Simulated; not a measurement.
# ZrZn3N2: the cost of one run

Program: an electronic-structure code. Level of theory: DFT PBE, scalar-relativistic, plane waves, PAW. These are calculated values, not measurements.

### Step 1. The structure to begin with

It takes space group P6/mmm (No. 191, hexagonal). Conventional cell: a = 5.279 Å, b = 5.279 Å, c = 3.073 Å, α = 90.00°, β = 90.00°, γ = 120.00°. Around Zr (site symmetry 6/mmm) lie 6 N at 3.05 Å and 12 Zn at 3.05 Å and 2 Zr at 3.07 Å. Zn (site symmetry mmm) is surrounded by 4 N at 2.16 Å. Around N (site symmetry -6m2) lie 6 Zn at 2.16 Å and 3 Zr at 3.05 Å.

Structure file:

```cif
data_structure
_symmetry_space_group_name_H-M 'P6/mmm'
_symmetry_Int_Tables_number 191
_cell_length_a 5.2793
_cell_length_b 5.2793
_cell_length_c 3.0728
_cell_angle_alpha 90.000
_cell_angle_beta 90.000
_cell_angle_gamma 120.000
_cell_volume 74.17
loop_
_atom_site_label
_atom_site_type_symbol
_atom_site_symmetry_multiplicity
_atom_site_Wyckoff_symbol
_atom_site_fract_x
_atom_site_fract_y
_atom_site_fract_z
_atom_site_occupancy
Zr1 Zr 1 a 0.00000 0.00000 0.00000 1
Zn1 Zn 3 g 0.50000 0.00000 0.50000 1
N1 N 2 c 0.33333 0.66667 0.00000 1
```

Recipe of the guess: species swapped into a database cell of YCo3B2 (P6/mmm, No. 191), with Zr on the Y sites, Zn on the Co sites and N on the B sites. The dimensions are guesses.

### Step 2. A first look at the guess

input.yaml

```yaml
crystal:
  lattice:
    - [5.27926472, 0.0, 0.0]
    - [-2.63963236, 4.57197736, 0.0]
    - [0.0, 0.0, 3.07280631]
  atoms:
    - { symbol: Zr, position: [0.0, 0.0, 0.0] }
    - { symbol: Zn, position: [0.5, 0.0, 0.5] }
    - { symbol: Zn, position: [0.5, 0.5, 0.5] }
    - { symbol: Zn, position: [0.0, 0.5, 0.5] }
    - { symbol: "N", position: [0.33333333, 0.66666667, 0.0] }
    - { symbol: "N", position: [0.66666667, 0.33333333, 0.0] }
basis:
  ecutwfc: 420
kpoints:
  mp_grid: { grid: [6, 6, 6] }
hamiltonian:
  xc: pbe
scf:
  occupations: { method: gaussian, width: 0.1 }
  lower_state_search: "off"
output:
  forces: true
  stress: true
  eigenvalues: true
```

The run is started by

```sh
$ dft run input.yaml --threads 1 --pin off --max-ram 2560MiB --backend cpu --events-out ev --progress --plain --runs-dir out
```

**Question.** How long does this run take on 1 thread of Intel Xeon at 2.50GHz (Skylake/Cascade Lake), shared host, and how much memory does it need?

About 8.5 s, with a peak of 0.4 GiB.
